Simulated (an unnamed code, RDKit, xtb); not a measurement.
# Isomers of C3H10BFS, a sample narrowed down, part 2 of 2

A sample of isomers of C3H10BFS is drawn. Aim: find which of them has the lowest free energy at 298.15 K, then its properties. The sample is small against all isomers, and the most stable one of this formula need not be in it.

xtb, the unnamed code and PySCF; isolated molecules. The steps go on from the part before.

### Step 10. c285c at MP2/def2-TZVPP

Input file input.yaml:

```yaml
crystal:
  periodic: [false, false, false]
  atoms:
    - {symbol: C, position_ang: [3.392121, -0.213348, 0.671459]}
    - {symbol: C, position_ang: [2.957529, -1.661523, 0.806030]}
    - {symbol: C, position_ang: [0.610411, -1.138379, -0.692605]}
    - {symbol: B, position_ang: [0.402177, -0.701234, 2.242136]}
    - {symbol: F, position_ang: [0.612854, 0.584805, 1.760208]}
    - {symbol: S, position_ang: [1.153445, -1.972057, 0.817309]}
    - {symbol: H, position_ang: [3.092378, 0.215772, -0.296781]}
    - {symbol: H, position_ang: [2.966935, 0.413015, 1.466956]}
    - {symbol: H, position_ang: [4.491322, -0.163513, 0.726978]}
    - {symbol: H, position_ang: [3.375479, -2.297926, 0.007799]}
    - {symbol: H, position_ang: [3.279644, -2.091900, 1.768195]}
    - {symbol: H, position_ang: [1.172839, -1.517762, -1.557228]}
    - {symbol: H, position_ang: [0.725524, -0.052447, -0.573193]}
    - {symbol: H, position_ang: [-0.454709, -1.380588, -0.810166]}
    - {symbol: H, position_ang: [1.083458, -1.026250, 3.205692]}
    - {symbol: H, position_ang: [-0.764324, -1.068757, 2.243153]}
basis:
  gaussian: {orbitals: def2-TZVPP}
correlation: {method: mp2, frozen_orbitals: {F: 1, H: 0, B: 1, C: 1, S: 5}}
```

Command:

```bash
$ dft run input.yaml --threads 4 --pin off --max-ram 7830MiB --events-out events.jsonl --progress --plain --runs-dir runs
```

Standard output:

```text
Warning: RAYON_NUM_THREADS=4 ignored (pool sized by the plan → 4); use --threads N
Functional definition: HF
  name "HF"
  exchange = exact_x
  correlation = 0
1968 factors; integrals over basis functions are off by at most 1.2e-3 eV
mean field evaluation 1: about -17444.2070 eV, gradient 4.0e1 eV
mean field evaluation 2: about -17444.5074 eV, gradient 4.0e1 eV
mean field evaluation 4: about -17448.5757 eV, gradient 5.0e0 eV
mean field evaluation 8: about -17448.6547 eV, gradient 3.0e-1 eV
mean field -17448.65508283 eV, -641.2262471707 hartree, gradient 2.0e-6 eV, S^2 0.000000; 0 other end points of the search recorded, 0 dependent functions left out
10 core orbitals not correlated: weight in the atoms' cores, before any rotation towards them, 1.000 or more for the frozen orbitals, at most 0.000 for the correlated occupied ones
reference -17448.65508283 eV, -641.2262471707 hartree; 19, 19 occupied and 308, 308 virtual orbitals, 1968 factors
second order -29.69018365 eV of doubles, -0.00000000 eV of singles
Total energy: -17478.34526648 eV, -642.3173412951 hartree
```

Run time: 8.4 s. Hardware: 4 threads of Arm Neoverse V2, shared host; peak memory 1.2 GiB.

### Step 11. c319a at CCSD(T)/def2-SVP

Input file input.yaml:

```yaml
crystal:
  periodic: [false, false, false]
  atoms:
    - symbol: C
      position_ang: [0.157323, 0.602767, 1.884428]
    - symbol: C
      position_ang: [-1.024746, 1.215876, -0.542319]
    - symbol: C
      position_ang: [-1.015823, 1.150898, -2.045717]
    - symbol: B
      position_ang: [0.858022, -1.166594, -0.383602]
    - symbol: F
      position_ang: [-2.008761, 0.407136, -0.034905]
    - symbol: S
      position_ang: [0.616356, 0.699263, 0.137899]
    - symbol: H
      position_ang: [-0.173199, -1.744868, -0.092892]
    - symbol: H
      position_ang: [1.121067, -1.096445, -1.572013]
    - symbol: H
      position_ang: [1.828964, -1.458532, 0.298113]
    - symbol: H
      position_ang: [-0.694476, -0.082188, 1.988412]
    - symbol: H
      position_ang: [-0.082601, 1.605020, 2.266861]
    - symbol: H
      position_ang: [1.031993, 0.198129, 2.409865]
    - symbol: H
      position_ang: [-1.196049, 2.238428, -0.158312]
    - symbol: H
      position_ang: [-0.228758, 1.798352, -2.459636]
    - symbol: H
      position_ang: [-1.991466, 1.491385, -2.422856]
    - symbol: H
      position_ang: [-0.841027, 0.117279, -2.376873]
basis:
  gaussian:
    orbitals: def2-SVP
correlation:
  method: ccsd_t
  frozen_orbitals: {F: 1, H: 0, B: 1, C: 1, S: 5}
```

Command:

```bash
$ dft run input.yaml --threads 4 --pin off --max-ram 7830MiB --events-out events.jsonl --progress --plain --runs-dir runs
```

Standard output, shortened:

```text
Warning: RAYON_NUM_THREADS=4 ignored (pool sized by the plan → 4); use --threads N
[... 2 set-up lines as earlier in the session ...]
[...]
1388 factors; integrals over basis functions are off by at most 1.2e-3 eV
[...]
mean field -17435.12876760 eV, -640.7291642544 hartree, gradient 2.0e-6 eV, S^2 0.000000; 0 other end points of the search recorded, 0 dependent functions left out
10 core orbitals not correlated: weight in the atoms' cores, before any rotation towards them, 1.000 or more for the frozen orbitals, at most 0.000 for the correlated occupied ones
reference -17435.12876760 eV, -640.7291642544 hartree; 19, 19 occupied and 109, 109 virtual orbitals, 1388 factors
second order -23.51449992 eV of doubles, -0.00000000 eV of singles
cycle   1  -24.78080315 eV  change    -1.3e0 eV  update   1.1e-1
[...]
cycle   9  -25.55374892 eV  change    4.0e-7 eV  update   1.6e-5
perturbative correction -0.71923249 eV, -0.0264313065 hartree
Total energy: -17461.40174901 eV, -641.6946785128 hartree
```

It took 23 s on 4 threads of Arm Neoverse V2, shared host; peak memory 1.1 GiB.

### Step 12. The ranking

Energies in kcal/mol from c285c; G adds the thermal terms to the CCSD(T)/def2-SVP + MP2/def2-TZVPP - MP2/def2-SVP energy. The columns left of the relaxed level are at the tight-binding geometries.

| label | SMILES | spin | GFN2-xTB | HF/STO-3G | r2SCAN-D4/def2-SVP | r2SCAN-D4/def2-SVP, relaxed | HF/def2-SVP | MP2/def2-SVP | CCSD(T)/def2-SVP + MP2/def2-TZVPP - MP2/def2-SVP | G | share at equilibrium | T1 |
| --- | --- | --- | --- | --- | --- | --- | --- | --- | --- | --- | --- | --- |
| c285c | CC[S@+](C)[BH2-]F | singlet | 0.0 | 0.0 | 0.0 | 0.0 | 0.0 | 0.0 | 0.0 | 0.0 | 100.0 % | 0.010 |
| c319a | [BH3-][S@+](C)[C@@H](C)F | singlet | 34.9 | 32.9 | 41.3 | 41.6 | 46.4 | 45.7 | 42.1 | 40.5 | < 0.1 % | 0.010 |

Lowest found: c285c, `CC[S@+](C)[BH2-]F`, a singlet. Bond lengths: C1–C2 1.518 Å, B4–F5 1.389 Å, C2–S6 1.831 Å, C3–S6 1.808 Å, B4–S6 2.052 Å, C1–H7 1.101 Å, C1–H8 1.098 Å, C1–H9 1.102 Å, C2–H10 1.103 Å, C2–H11 1.102 Å, C3–H12 1.099 Å, C3–H13 1.099 Å, C3–H14 1.099 Å, B4–H15 1.224 Å, B4–H16 1.223 Å. Some angles: C1–C2–S6 116.4°, F5–B4–S6 106.1°, C2–S6–C3 102.3°, C2–S6–B4 105.1°, C3–S6–B4 100.6°, C1–C2–H10 112.2°, C1–C2–H11 111.5°, S6–C2–H10 106.3°, S6–C2–H11 102.5°, C2–C1–H7 111.8°.

```xyz
16

C     3.3921   -0.2133    0.6715
C     2.9575   -1.6615    0.8060
C     0.6104   -1.1384   -0.6926
B     0.4022   -0.7012    2.2421
F     0.6129    0.5848    1.7602
S     1.1534   -1.9721    0.8173
H     3.0924    0.2158   -0.2968
H     2.9669    0.4130    1.4670
H     4.4913   -0.1635    0.7270
H     3.3755   -2.2979    0.0078
H     3.2796   -2.0919    1.7682
H     1.1728   -1.5178   -1.5572
H     0.7255   -0.0524   -0.5732
H    -0.4547   -1.3806   -0.8102
H     1.0835   -1.0263    3.2057
H    -0.7643   -1.0688    2.2432
```

### Step 13. What came out

This closing draws on all 2 parts.

| quantity | value |
| --- | --- |
| lowest structure found | CC[S@+](C)[BH2-]F, singlet |
| next finalist | [BH3-][S@+](C)[C@@H](C)F, singlet, 40.5 kcal/mol higher in G |
| share at equilibrium, among the finalists | 100.0 % |
| funnel | 12 starts, 12 minima at GFN2-xTB, 6 screening runs, 3 relaxed, 2 ranked |

What this shows: The lowest structure found is `CC[S@+](C)[BH2-]F`. Among the finalists first place is clear (40.5 kcal/mol); structures outside the list aren't covered. GFN2-xTB, HF/STO-3G, r2SCAN-D4/def2-SVP, r2SCAN-D4/def2-SVP, relaxed, HF/def2-SVP and MP2/def2-SVP already put its bonding pattern lowest among the structures in one piece. One minimum inside the window was never screened. Lowest found is not proven lowest: the search is finite, and each finalist counts with one conformer. Only 4 drawn patterns were tried, so whole families of isomers are missing, and the result ranks this sample alone.
